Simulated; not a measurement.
# KSi3: what a guessed cell relaxes into, part 2 of 2

Where does this trial cell of KSi3 go when cell and atoms are let free?

DFT PBE, scalar-relativistic, plane waves, PAW. Earlier steps stand in the parts before.

## Step 4: Full relaxation

The end of the coarse run is made exact in the group found at a tolerance of 0.06 Å and reduced to its primitive cell.

Contents of input.yaml:

```yaml
crystal:
  lattice:
    - [5.8405431603, 0.0, 0.0]
    - [0.0, 5.8405431603, 0.0]
    - [0.0, 0.0, 2.5675843859]
  atoms:
    - { symbol: K, position: [0.5, 0.5, 0.0] }
    - { symbol: Si, position: [0.0, 0.0, 0.0] }
    - { symbol: Si, position: [0.0, 0.5, 0.0] }
    - { symbol: Si, position: [0.5, 0.0, 0.0] }
basis:
  ecutwfc: 420
kpoints:
  mp_grid: { grid: [8, 8, 18] }
hamiltonian:
  xc: pbe
scf:
  occupations: { method: gaussian, width: 0.1 }
output:
  forces: true
  stress: true
  eigenvalues: true
  write_density: true
  write_potential: true
  elf: true
  volumetric_format: npy
relax:
  adjacent_minimum: "off"
  f_tol: 0.01
  max_steps: 80
  cell: { stress_tol: 0.05 }
```

Command:

```sh
$ dft run input.yaml --threads 1 --pin off --max-ram 2048MiB --backend cpu --events-out ev --progress --plain --runs-dir out
```

The log of the run:

```text
Warning: RAYON_NUM_THREADS=1 ignored (pool sized by the plan → 1); use --threads N
Engine: dft, aarch64-unknown-linux-gnu
Pseudopotentials: kind: paw
Pseudopotential: K, paw, valence charge 9, recommended cutoff 420 eV (normal), K.paw
Pseudopotential: Si, paw, valence charge 4, recommended cutoff 420 eV (normal), Si.paw
Functional definition: PBE
  parameter kappa = 0.804
  parameter beta = 0.06672455060314922
  exchange = pbe_x(kappa = kappa, mu = beta*pi^2/3)
  correlation = pbe_c(beta = beta)
Crystal: 4 atoms, lattice volume = 87.585 Å³
Basis set: ecut = 420 eV, 1725 PW (Γ), exchange–correlation on 80×80×36 points (8 copies of the dense FFT grid, shifted against one another)
Bands: 15, of which v1, the nominal top of the filled ones, is band 11 counted from 1 (10 counted from 0)
Symmetry: 16 space group operations
Space group: P4/mmm (ITA 123), of the structure as read, at distance tolerance 4.4e-5 Å
k-points: 150 of 1152
Non-local potential: K, projectors of the file, l = 0: 3, l = 1: 2, l = 2: 2
Non-local potential: Si, projectors of the file, l = 0: 2, l = 1: 2, l = 2: 2
PAW form: soft (Blöchl's): semilocal exchange-correlation on the pseudo side does not see the compensation charge
PAW one-centre angular grid: K, 110 points (default); XC on 64 Gauss nodes
PAW one-centre angular grid: Si, 110 points (default); XC on 64 Gauss nodes
Initial density: superposition of atomic densities (neutral atoms: chi_scale 0, normalization atom), corrected by the library's trained network
Initial wavefunctions: pseudopotential atomic-orbital guess
Functional: x = pbe(κ = 0.804, μ = 0.2195149727645171), c = pbe(β = 0.06672455060314922)
SCF iter   1: F=—  HF=-3441.770581 eV  |F-HF|=—  |Δ(HF+E_count)|=         —  Δρ=3.48e-3  dr2=3.27e-2  ethr=1.77e-3  ⟨swp⟩=6.3  Hψ=14053  notcnv=0
preconditioner: auto → none  [metal: Δε(μ)=0.010 eV  Ē_g=9.993 eV  σ=0.100 eV  W_gap=0.06  n_scr=8 (ndim 8)  ℏωp=17.3 eV  f_vac=0.000  D(μ)=2.25/eV (n_scr^D=12)  sad-step TF]
SCF iter   2: F=—  HF=-3441.767808 eV  |F-HF|=—  |Δ(HF+E_count)|=   2.77e-3  Δρ=2.47e-3  dr2=1.92e-2  ethr=1.56e-4  ⟨swp⟩=1.0  Hψ=3451  notcnv=0
SCF iter   3: F=—  HF=-3441.764630 eV  |F-HF|=—  |Δ(HF+E_count)|=   3.18e-3  Δρ=5.50e-4  dr2=3.89e-4  ethr=9.15e-5  ⟨swp⟩=2.3  Hψ=2955  notcnv=0  defer=1
SCF iter   4: F=—  HF=-3441.764587 eV  |F-HF|=—  |Δ(HF+E_count)|=   4.27e-5  Δρ=1.44e-4  dr2=2.93e-5  ethr=1.85e-6  ⟨swp⟩=2.0  Hψ=3665  notcnv=0  defer=1
SCF iter   5: F=—  HF=-3441.764327 eV  |F-HF|=—  |Δ(HF+E_count)|=   2.60e-4  Δρ=4.59e-5  dr2=3.35e-6  ethr=1.40e-7  ⟨swp⟩=2.4  Hψ=3690  notcnv=0  defer=1
SCF iter   6: F=—  HF=-3441.764328 eV  |F-HF|=—  |Δ(HF+E_count)|=   9.98e-7  Δρ=1.05e-5  dr2=1.96e-7  ethr=1.59e-8  ⟨swp⟩=2.5  Hψ=3121  notcnv=0  defer=1
SCF iter   7: F=-3441.764328 eV  HF=-3441.764328 eV  |F-HF|=5.33e-10  |Δ(HF+E_count)|=   2.52e-8  Δρ=1.02e-6  dr2=1.83e-9  ethr=4.76e-10  ⟨swp⟩=9.8  Hψ=16041  notcnv=0
SCF 1 converged in 7 iterations: F = -3441.764328 eV  dr2 = 1.83e-9
relax step   1: F+E_penalty+E_count = -3441.76432834 eV  Δ(F+E_penalty+E_count) = +0.000e0 eV  max|allowed force component| = 1.495e-28 eV/Å  Δτ_max = 0.0000 Å  P = -0.129 GPa  Ω = 87.585 Å³  (7 SCF iters, dr2 threshold 1.00e-7 eV, accepted)
Crystal: 4 atoms, lattice volume = 89.244 Å³
Basis set: ecut = 420 eV, 1745 PW (Γ), exchange–correlation on 80×80×36 points (8 copies of the dense FFT grid, shifted against one another)
Initial density: handed on by an earlier stage of this run
Initial wavefunctions: those handed on with the density
iter 1 solved again at ethr=1.25e-5 eV; its pass at ethr=3.10e-3 eV (dr2=2.63e-3 eV) is discarded
SCF iter   1: F=—  HF=-3441.782947 eV  |F-HF|=—  |Δ(HF+E_count)|=         —  Δρ=1.48e-3  dr2=2.66e-3  ethr=1.25e-5  ⟨swp⟩=1.4  Hψ=15770  notcnv=0
preconditioner: auto → Kerker (q_TF=auto, 2.144 Å⁻¹)  [metal: Δε(μ)=0.004 eV  Ē_g=9.973 eV  σ=0.100 eV  W_gap=0.02  n_scr=12 (ndim 8)  ℏωp=17.1 eV  f_vac=0.000  D(μ)=2.25/eV (n_scr^D=12)]
SCF iter   2: F=—  HF=-3441.782337 eV  |F-HF|=—  |Δ(HF+E_count)|=   6.09e-4  Δρ=8.90e-4  dr2=9.81e-4  ethr=1.25e-5  ⟨swp⟩=1.0  Hψ=2250  notcnv=0
SCF iter   3: F=—  HF=-3441.782001 eV  |F-HF|=—  |Δ(HF+E_count)|=   3.36e-4  Δρ=9.85e-5  dr2=8.20e-6  ethr=4.67e-6  ⟨swp⟩=2.1  Hψ=2978  notcnv=0
SCF iter   4: F=—  HF=-3441.781739 eV  |F-HF|=—  |Δ(HF+E_count)|=   2.62e-4  Δρ=3.54e-5  dr2=1.29e-6  ethr=3.91e-8  ⟨swp⟩=2.4  Hψ=3877  notcnv=0
SCF iter   5: F=-3441.781740 eV  HF=-3441.781740 eV  |F-HF|=1.08e-8  |Δ(HF+E_count)|=   4.30e-7  Δρ=5.97e-6  dr2=6.34e-8  ethr=1.90e-9  ⟨swp⟩=9.5  Hψ=16527  notcnv=0
SCF 2 converged in 5 iterations: F = -3441.781740 eV  dr2 = 6.34e-8
relax step   2: F+E_penalty+E_count = -3441.78173962 eV  Δ(F+E_penalty+E_count) = -1.741e-2 eV  max|allowed force component| = 1.351e-28 eV/Å  Δτ_max = 0.0000 Å  P = -0.484 GPa  Ω = 89.244 Å³  energy of the carried Pulay correction = -1.522e-4 eV  (5 SCF iters, dr2 threshold 4.00e-7 eV, accepted)
Crystal: 4 atoms, lattice volume = 88.387 Å³
Basis set: ecut = 420 eV, 1717 PW (Γ), exchange–correlation on 80×80×36 points (8 copies of the dense FFT grid, shifted against one another)
iter 1 solved again at ethr=2.84e-6 eV; its pass at ethr=3.10e-3 eV (dr2=5.97e-4 eV) is discarded
SCF iter   1: F=—  HF=-3441.783963 eV  |F-HF|=—  |Δ(HF+E_count)|=         —  Δρ=5.72e-4  dr2=6.82e-4  ethr=2.84e-6  ⟨swp⟩=2.3  Hψ=15286  notcnv=0
preconditioner: auto → Kerker (q_TF=auto, 2.147 Å⁻¹)  [metal: Δε(μ)=0.010 eV  Ē_g=10.013 eV  σ=0.100 eV  W_gap=0.06  n_scr=12 (ndim 8)  ℏωp=17.2 eV  f_vac=0.000  D(μ)=2.17/eV (n_scr^D=8)]
SCF iter   2: F=—  HF=-3441.783835 eV  |F-HF|=—  |Δ(HF+E_count)|=   1.28e-4  Δρ=3.15e-4  dr2=1.84e-4  ethr=2.84e-6  ⟨swp⟩=1.0  Hψ=2250  notcnv=0
SCF iter   3: F=—  HF=-3441.783517 eV  |F-HF|=—  |Δ(HF+E_count)|=   3.18e-4  Δρ=6.55e-5  dr2=1.15e-5  ethr=8.78e-7  ⟨swp⟩=2.0  Hψ=3499  notcnv=0
SCF iter   4: F=—  HF=-3441.783514 eV  |F-HF|=—  |Δ(HF+E_count)|=   2.64e-6  Δρ=2.44e-5  dr2=1.11e-6  ethr=5.47e-8  ⟨swp⟩=2.4  Hψ=3225  notcnv=0
SCF iter   5: F=-3441.783514 eV  HF=-3441.783514 eV  |F-HF|=1.34e-8  |Δ(HF+E_count)|=   1.88e-7  Δρ=3.94e-6  dr2=3.18e-8  ethr=1.90e-9  ⟨swp⟩=10.0  Hψ=17247  notcnv=0
SCF 3 converged in 5 iterations: F = -3441.783514 eV  dr2 = 3.18e-8
relax step   3: F+E_penalty+E_count = -3441.78351427 eV  Δ(F+E_penalty+E_count) = -1.775e-3 eV  max|allowed force component| = 5.838e-29 eV/Å  Δτ_max = 0.0000 Å  P = +0.031 GPa  Ω = 88.387 Å³  energy of the carried Pulay correction = -7.975e-5 eV  (5 SCF iters, dr2 threshold 4.00e-7 eV, accepted)
Crystal: 4 atoms, lattice volume = 88.429 Å³
iter 1 solved again at ethr=1.52e-8 eV; its pass at ethr=3.10e-3 eV (dr2=3.19e-6 eV) is discarded
SCF iter   1: F=—  HF=-3441.783785 eV  |F-HF|=—  |Δ(HF+E_count)|=         —  Δρ=4.93e-5  dr2=3.88e-6  ethr=1.52e-8  ⟨swp⟩=2.1  Hψ=15111  notcnv=0
preconditioner: auto → Kerker (q_TF=auto, 2.147 Å⁻¹)  [metal: Δε(μ)=0.006 eV  Ē_g=10.005 eV  σ=0.100 eV  W_gap=0.03  n_scr=12 (ndim 8)  ℏωp=17.2 eV  f_vac=0.000  D(μ)=2.18/eV (n_scr^D=8)]
SCF iter   2: F=—  HF=-3441.783522 eV  |F-HF|=—  |Δ(HF+E_count)|=   2.63e-4  Δρ=2.90e-5  dr2=1.23e-6  ethr=1.52e-8  ⟨swp⟩=2.8  Hψ=3809  notcnv=0
SCF iter   3: F=—  HF=-3441.783522 eV  |F-HF|=—  |Δ(HF+E_count)|=   4.13e-7  Δρ=5.19e-6  dr2=2.74e-8  ethr=5.84e-9  ⟨swp⟩=2.4  Hψ=3261  notcnv=0
SCF iter   4: F=-3441.783522 eV  HF=-3441.783522 eV  |F-HF|=7.28e-12  |Δ(HF+E_count)|=   4.39e-9  Δρ=2.18e-6  dr2=5.93e-9  ethr=8.47e-11  ⟨swp⟩=7.0  Hψ=11415  notcnv=0
SCF 4 converged in 4 iterations: F = -3441.783522 eV  dr2 = 5.93e-9
relax step   4: F+E_penalty+E_count = -3441.78352164 eV  Δ(F+E_penalty+E_count) = -7.365e-6 eV  max|allowed force component| = 3.205e-31 eV/Å  Δτ_max = 0.0000 Å  P = -0.002 GPa  Ω = 88.429 Å³  energy of the carried Pulay correction = -8.326e-5 eV  (4 SCF iters, dr2 threshold 1.78e-8 eV, accepted)
Initial wavefunctions: pseudopotential atomic-orbital guess (no wavefunctions were taken with the density)
iter 1 solved again at ethr=1.25e-7 eV; its pass at ethr=3.10e-3 eV (dr2=2.63e-5 eV) is discarded
SCF iter   1: F=—  HF=-3441.783894 eV  |F-HF|=—  |Δ(HF+E_count)|=         —  Δρ=1.49e-5  dr2=3.80e-8  ethr=1.25e-7  ⟨swp⟩=3.0  Hψ=20453  notcnv=0
preconditioner: auto → Kerker (q_TF=auto, 2.147 Å⁻¹)  [metal: Δε(μ)=0.004 eV  Ē_g=10.007 eV  σ=0.100 eV  W_gap=0.02  n_scr=12 (ndim 8)  ℏωp=17.2 eV  f_vac=0.000  D(μ)=2.18/eV (n_scr^D=8)]
SCF iter   2: F=—  HF=-3441.783632 eV  |F-HF|=—  |Δ(HF+E_count)|=   2.62e-4  Δρ=7.19e-6  dr2=7.48e-9  ethr=1.81e-10  ⟨swp⟩=3.0  Hψ=4075  notcnv=0
SCF iter   3: F=—  HF=-3441.783632 eV  |F-HF|=—  |Δ(HF+E_count)|=   8.19e-8  Δρ=3.60e-6  dr2=2.53e-9  ethr=3.56e-11  ⟨swp⟩=2.5  Hψ=3749  notcnv=0
SCF iter   4: F=—  HF=-3441.783632 eV  |F-HF|=—  |Δ(HF+E_count)|=   2.26e-8  Δρ=1.18e-6  dr2=4.46e-10  ethr=1.21e-11  ⟨swp⟩=2.1  Hψ=3558  notcnv=0
SCF iter   5: F=-3441.783632 eV  HF=-3441.783632 eV  |F-HF|=6.05e-11  |Δ(HF+E_count)|=   2.66e-9  Δρ=2.28e-7  dr2=3.42e-11  ethr=1.00e-12  ⟨swp⟩=4.2  Hψ=11531  notcnv=0
SCF 5 converged in 5 iterations: F = -3441.783632 eV  dr2 = 3.42e-11
relax step   5: F+E_penalty+E_count = -3441.78363242 eV  Δ(F+E_penalty+E_count) = -1.108e-4 eV  max|allowed force component| = 1.893e-29 eV/Å  Δτ_max = 0.0000 Å  P = -0.000 GPa  Ω = 88.429 Å³  stress off target by 1.71e-3 GPa  SCF on the basis re-selected at this cell (its energy is not comparable with the rows above)  (5 SCF iters)
basis re-selected at this cell: Δ(F+E_penalty+E_count) = -1.108e-4 eV, ΔP = +0.002 GPa vs the last step (what re-selecting the basis moved, of the pressure what is left beyond the Pulay correction that the steps carried, after the strain that the cell walked since its last selection, with what the two solves' SCF thresholds leave and, on support functions, any second-order correction that the steps lacked; it is no measure of the basis error at this ecutwfc). This SCF's stress stands 1.71e-3 GPa from its target on what of the cell is left free (relax.cell.stress_tol is 5.00e-2 GPa) and its largest allowed force component is 1.89e-29 eV/Å (relax.f_tol is 1.00e-2 eV/Å): within both
SCF converged after 5 iterations
Free energy (F): -3441.783632 eV
Harris-Foulkes:  -3441.783632 eV  (|F-HF|=6.05e-11)
Internal energy: -3441.772715 eV  (E = F + TS)
E sigma→0 (E₀):  -3441.778174 eV
Entropy (-TS):   -0.010917 eV (-2.729 meV/atom)
Fermi energy:    6.335813 eV
--- Per-component energies (eV) ---
  E_band       = -72.216322
  E_kinetic    = 369.685920
  E_local      = -708.807833  (includes V_loc(G=0)·N_el)
  E_nonlocal   = 89.962695
  E_hartree    = 256.945446
  E_xc         = -298.412761
  E_vxc        = -301.999290  (∫ρ·V_xc dr)
  E_paw        = -2318.534174  (= ΣΔE_a)
  E_vpaw       = -34.948815  (= ΣTr[D̂ρ^β])
  E_aug_tail   = 0.000019  (compensation charges beyond the density's cutoff)
  E_ewald      = -832.612028
  E_smearing   = -0.010917  (= −TS)
  E_closure    = 0.000000  (closes the sum)
  Σ components = -3441.783632   (vs F -3441.783632, Δ=0.00e0)
--- Forces (eV/Å), atoms counted from 1 ---
  atom   1  K      0.00000000     0.00000000     0.00000000
  atom   2  Si     0.00000000     0.00000000     0.00000000
  atom   3  Si     0.00000000     0.00000000     0.00000000
  atom   4  Si     0.00000000     0.00000000     0.00000000
  max |Σ_I F_I| component: 2.52e-29 eV/Å
--- Stress (GPa, compression-positive) ---
        0.000430       0.000000       0.000000
        0.000000       0.000430       0.000000
        0.000000       0.000000      -0.001713
  P = ⅓ Tr σ = -0.0003 GPa (-0.003 kbar)
--- Band table (eV; the first three rows and the last of 150) ---
  k-point 0: bands = ["-25.3746", "-8.7694", "-8.7694", "-6.4991", "-4.1519", "-2.2559", "-0.5567", "2.2706", "2.2706", "5.6697", "5.6697", "7.9796", "10.1328", "10.8594", "11.2043"]
  k-point 1: bands = ["-25.3486", "-8.7473", "-8.7473", "-6.6561", "-4.0812", "-2.1867", "-0.4872", "2.3341", "2.3341", "5.7239", "5.7239", "8.0462", "10.2578", "11.0019", "11.2609"]
  k-point 2: bands = ["-25.2726", "-8.6830", "-8.6830", "-7.0908", "-3.8706", "-1.9793", "-0.2796", "2.5241", "2.5241", "5.8854", "5.8854", "8.2452", "10.4725", "11.4145", "11.4171"]
  k-point 149: bands = ["-24.3922", "-10.7031", "-7.9766", "-7.9766", "2.1211", "2.6074", "2.6074", "2.9247", "2.9247", "3.0664", "7.2802", "8.6613", "9.4098", "10.1691", "10.1691"]
--- Relaxed structure (4 steps of the walk, 4 accepted, 1 SCFs on fresh bases) ---
  F+E_penalty+E_count = -3441.78363242 eV   max|allowed force component| = 1.893e-29 eV/Å   (the final SCF, on the basis selected at the relaxed cell)
  cell:  # Å, volume = 88.4294 Å³
    - [5.916377644242938, -1.266445953002145e-34, 0.0]
    - [-1.266445953002145e-34, 5.916377644242938, 0.0]
    - [0.0, 0.0, 2.526299698241349]
  atoms:
    - { symbol: K, position: [0.5000000000000001, 0.5000000000000001, 0.0] }
    - { symbol: Si, position: [9.233696001314223e-34, -1.932139778471275e-37, 0.0] }
    - { symbol: Si, position: [-2.2412177383673967e-33, 0.5000000000000001, 0.0] }
    - { symbol: Si, position: [0.5000000000000001, -1.9321397784712837e-37, 0.0] }
```

Wall time 67 s (1 thread of Arm Neoverse V1, shared host); peak memory 0.47 GiB.

The steps of the relaxation:

| step | energy from step 1 (eV/cell) | largest force component (eV/Å) | pressure (GPa) | volume (Å³) |
| --- | --- | --- | --- | --- |
| 1 | 0.0000 | 0.0000 | -0.13 | 87.59 |
| 2 | -0.0174 | 0.0000 | -0.48 | 89.24 |
| 3 | -0.0192 | 0.0000 | 0.03 | 88.39 |
| 4 | -0.0192 | 0.0000 | 0.00 | 88.43 |
| 5 | -0.0193 | 0.0000 | 0.00 | 88.43 |

Step 1 is the start. Step 5 repeats the geometry before it on a plane-wave basis chosen anew for that cell, so its energy need not be comparable with the rows above.

|  | before | after | change |
| --- | --- | --- | --- |
| a (Å) | 5.841 | 5.916 | +1.3 % |
| b (Å) | 5.841 | 5.916 | +1.3 % |
| c (Å) | 2.568 | 2.526 | -1.6 % |
| volume (Å³/atom) | 21.90 | 22.11 | +1.0 % |
| shortest distance (Å) | 2.568 | 2.526 | -1.6 % |
| space group (0.01 Å) | P4/mmm | P4/mmm | same |

The run keeps the 16 symmetry operations of the start, so it could not have lowered the symmetry.

Density in a lattice plane of the grid's cell (edges 5.92 and 5.92 Å, at 0.000 of the third edge), which holds K and Si.

Values in e/Å³, 12 rows by 12 columns:
```
0.25 0.33 0.24 0.17 0.25 0.35 0.28 0.35 0.25 0.17 0.24 0.33
0.31 0.24 0.14 0.10 0.14 0.26 0.33 0.26 0.14 0.10 0.14 0.24
0.21 0.17 0.10 0.06 0.07 0.12 0.16 0.12 0.07 0.06 0.10 0.17
0.31 0.25 0.14 0.07 0.08 0.27 0.49 0.27 0.08 0.07 0.14 0.25
0.26 0.35 0.26 0.12 0.27 1.78 3.20 1.78 0.27 0.12 0.26 0.35
0.04 0.28 0.33 0.16 0.49 3.20 4.13 3.20 0.49 0.16 0.33 0.28
0.26 0.35 0.26 0.12 0.27 1.78 3.20 1.78 0.27 0.12 0.26 0.35
0.31 0.25 0.14 0.07 0.08 0.27 0.49 0.27 0.08 0.07 0.14 0.25
0.21 0.17 0.10 0.06 0.07 0.12 0.16 0.12 0.07 0.06 0.10 0.17
0.31 0.24 0.14 0.10 0.14 0.26 0.33 0.26 0.14 0.10 0.14 0.24
0.25 0.33 0.24 0.17 0.25 0.35 0.28 0.35 0.25 0.17 0.24 0.33
0.04 0.25 0.31 0.21 0.31 0.26 0.04 0.26 0.31 0.21 0.31 0.25
```
Columns run along the first of these edges and rows up along the second, over one cell in 12 and 12 even steps from the bottom left corner. Atoms in the plane (fractional): K at (0.50, 0.50), Si at (0.00, 1.00), Si at (1.00, 0.50), Si at (0.50, 1.00).

ELF in the same plane.

Values, 12 rows by 12 columns:
```
0.51 0.64 0.72 0.56 0.75 0.69 0.56 0.69 0.75 0.56 0.72 0.64
0.79 0.72 0.49 0.34 0.60 0.82 0.86 0.82 0.60 0.34 0.49 0.72
0.65 0.56 0.34 0.16 0.17 0.23 0.25 0.23 0.17 0.16 0.34 0.56
0.78 0.75 0.60 0.17 0.05 0.33 0.56 0.33 0.05 0.17 0.60 0.75
0.48 0.69 0.82 0.23 0.33 0.85 0.85 0.85 0.33 0.23 0.82 0.69
0.70 0.56 0.86 0.25 0.56 0.85 0.53 0.85 0.56 0.25 0.86 0.56
0.48 0.69 0.82 0.23 0.33 0.85 0.85 0.85 0.33 0.23 0.82 0.69
0.78 0.75 0.60 0.17 0.05 0.33 0.56 0.33 0.05 0.17 0.60 0.75
0.65 0.56 0.34 0.16 0.17 0.23 0.25 0.23 0.17 0.16 0.34 0.56
0.79 0.72 0.49 0.34 0.60 0.82 0.86 0.82 0.60 0.34 0.49 0.72
0.51 0.64 0.72 0.56 0.75 0.69 0.56 0.69 0.75 0.56 0.72 0.64
0.73 0.51 0.79 0.65 0.78 0.48 0.70 0.48 0.78 0.65 0.79 0.51
```
Columns run along the first of these edges and rows up along the second, over one cell in 12 and 12 even steps from the bottom left corner. Atoms in the plane (fractional): K at (0.50, 0.50), Si at (0.00, 1.00), Si at (1.00, 0.50), Si at (0.50, 1.00).

Both are smooth fields of the valence electrons: close to the nuclei they are not physical.

The highest ELF values outside the cores: 0.88 on the Si–Si line, 1.0 Å from Si; 0.86 on the Si–K line, 1.0 Å from Si.

## Step 5: Results

What follows sums up all 2 parts. Changes of volume or cell count from the first structure of part 1.

| quantity | value |
| --- | --- |
| symmetry at the end (tolerance 0.05 Å) | space group P4/mmm (No. 123) |
| conventional cell | a = 5.916 Å, b = 5.916 Å, c = 2.526 Å, α = 90.00°, β = 90.00°, γ = 90.00° |
| volume | 22.11 Å³/atom |
| energy over the elements | +0.86 eV/atom |
| gap on the mesh | none (metal) |

What this shows: The space group P4/mmm (No. 123) is kept, and the volume per atom shrinks by 36.3 % from the first guess. With a positive formation energy it can't be a ground state. No finished test with a distortion of lower symmetry is shown, so the end may be a saddle point.
